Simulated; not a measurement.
This script for a single point in a Gaussian basis of B2FH4N, SMILES NBBF with the DFT code, driven from Python holds a mistake.

`energy_b2fh4n.py`
```python
"""Single point of B2FH4N in a Gaussian basis."""

from pathlib import Path

import dft
from ase import Atoms
import numpy as np


def main() -> None:
    atoms = Atoms(["N", "B", "B", "F", "H", "H", "H", "H"], positions=[
        (-0.8427, 1.0935, 0.0959),
        (0.123, 0.1441, -0.4616),
        (0.3163, -1.3135, 0.2747),
        (1.3756, -2.2509, -0.2467),
        (-0.866, 1.9713, -0.5542),
        (-0.5488, 1.4625, 1.0204),
        (0.7662, 0.4017, -1.4358),
        (-0.2315, -1.5657, 1.2516),
    ])
    system = dft.Crystal.molecule_from_ase(atoms)

    model = (
        system.calculation()
        .basis(gaussian="def2-TZVP")
        .functional("REVPBE0")
        .forces()
        .orbitals()
    )
    result = model.run(runs_dir="out")
    summary = result.report

    for key in ("converged", "total_energy", "reference_energy_ev", "n_frozen", "n_occupied", "n_virtual"):
        print(f"{key:22s} {summary[key]}")

    field = summary["mean_field"]
    print("<S^2> =", round(abs(field["state"]["spin_squared"]), 4), " all-electron relativity setting:", field["relativity"])
    print("passes:", field["passes"])
    if "symmetry" in field:
        print("occupied orbitals by irrep:", field["symmetry"]["occupied"])

    symbols = [site.symbol for site in system.cartesian_sites]
    forces = np.array(summary["forces_ev_ang"])
    print("largest force", round(float(np.linalg.norm(forces, axis=1).max()), 4), "eV/A, rms", round(float(np.sqrt((forces ** 2).mean())), 4))

    charges = summary["charge_distribution"]
    print("dipole moment", round(4.803205 * float(np.linalg.norm(charges["dipole_moment_e_ang"])), 3), "D")
    print("Mulliken:", [(s, round(q, 3)) for s, q in zip(symbols, charges["mulliken_charges_e"])])

    lines = Path(summary["orbitals_path"]).read_text().splitlines()
    field_of = lambda key: [line.split("=")[1].strip() for line in lines if line.startswith(key)]
    orbitals = [(27.211386 * float(e), s, float(n)) for e, s, n in zip(field_of("Ene="), field_of("Spin="), field_of("Occup="))]
    homo = max(e for e, _, n in orbitals if n > 0.5)
    lumo = min(e for e, _, n in orbitals if n < 0.5)
    for e, spin, n in sorted(orbitals):
        if homo - 6 < e < lumo + 5:
            print(f"{spin:6s} {e:10.3f} eV  occupation {n:.0f}")


if __name__ == "__main__":
    main()
```

```console
$ python energy_b2fh4n.py
converged              True
Traceback (most recent call last):
  File "energy_b2fh4n.py", line 61, in <module>
    main()
    ~~~~^^
  File "energy_b2fh4n.py", line 34, in main
    print(f"{key:22s} {summary[key]}")
                       ~~~~~~~^^^^^
KeyError: 'total_energy'
```

What is wrong, and how is it mended?

The fault: the report has no such key (the free energy stands under free_energy_ev). The correction:

```diff
--- before
+++ after
@@ -32,3 +32,3 @@
 
-    for key in ("converged", "total_energy", "reference_energy_ev", "n_frozen", "n_occupied", "n_virtual"):
+    for key in ("converged", "free_energy_ev", "reference_energy_ev", "n_frozen", "n_occupied", "n_virtual"):
         print(f"{key:22s} {summary[key]}")
```

After the fix:

```console
$ python energy_b2fh4n.py
converged              True
free_energy_ev         -5624.61527387829
reference_energy_ev    -5624.61527387829
n_frozen               0
n_occupied             [15, 15]
n_virtual              [133, 133]
<S^2> = 0.0  all-electron relativity setting: none
passes: {'evaluations': 15, 'products': 12}
occupied orbitals by irrep: [{'A': 15}, {'A': 15}]
largest force 4.8335 eV/A, rms 1.6932
dipole moment 3.107 D
Mulliken: [('N', -0.468), ('B', 0.002), ('B', 0.233), ('F', -0.305), ('H', 0.25), ('H', 0.254), ('H', 0.013), ('H', 0.021)]
Alpha     -13.439 eV  occupation 2
Alpha     -12.289 eV  occupation 2
Alpha     -11.432 eV  occupation 2
Alpha     -11.331 eV  occupation 2
Alpha     -10.830 eV  occupation 2
Alpha      -8.993 eV  occupation 2
Alpha      -7.887 eV  occupation 2
Alpha      -2.744 eV  occupation 0
Alpha       0.437 eV  occupation 0
Alpha       1.056 eV  occupation 0
Alpha       1.589 eV  occupation 0
Alpha       2.139 eV  occupation 0
```

Caveats:
- Total energies depend on the basis set; only differences at equal settings carry meaning.
- The geometry is a force-field or estimated start, not a minimum of this method, and the basis set is short of its limit.
- Alpha marks a spatial orbital of a restricted run, filled by both spins.
- Levels such as HOMO and LUMO are orbital energies: with these approximate functionals they aren't the ionisation energy and electron affinity, and their gap isn't the fundamental gap.
- The whole script took 5.8 s on 1 thread of Intel(R) Xeon(R) Platinum 8259CL CPU @ 2.50GHz (Skylake/Cascade Lake), with other jobs on the host, peak memory 0.31 GiB.

(Lines on the test bed's own set-up are left out of the output.)
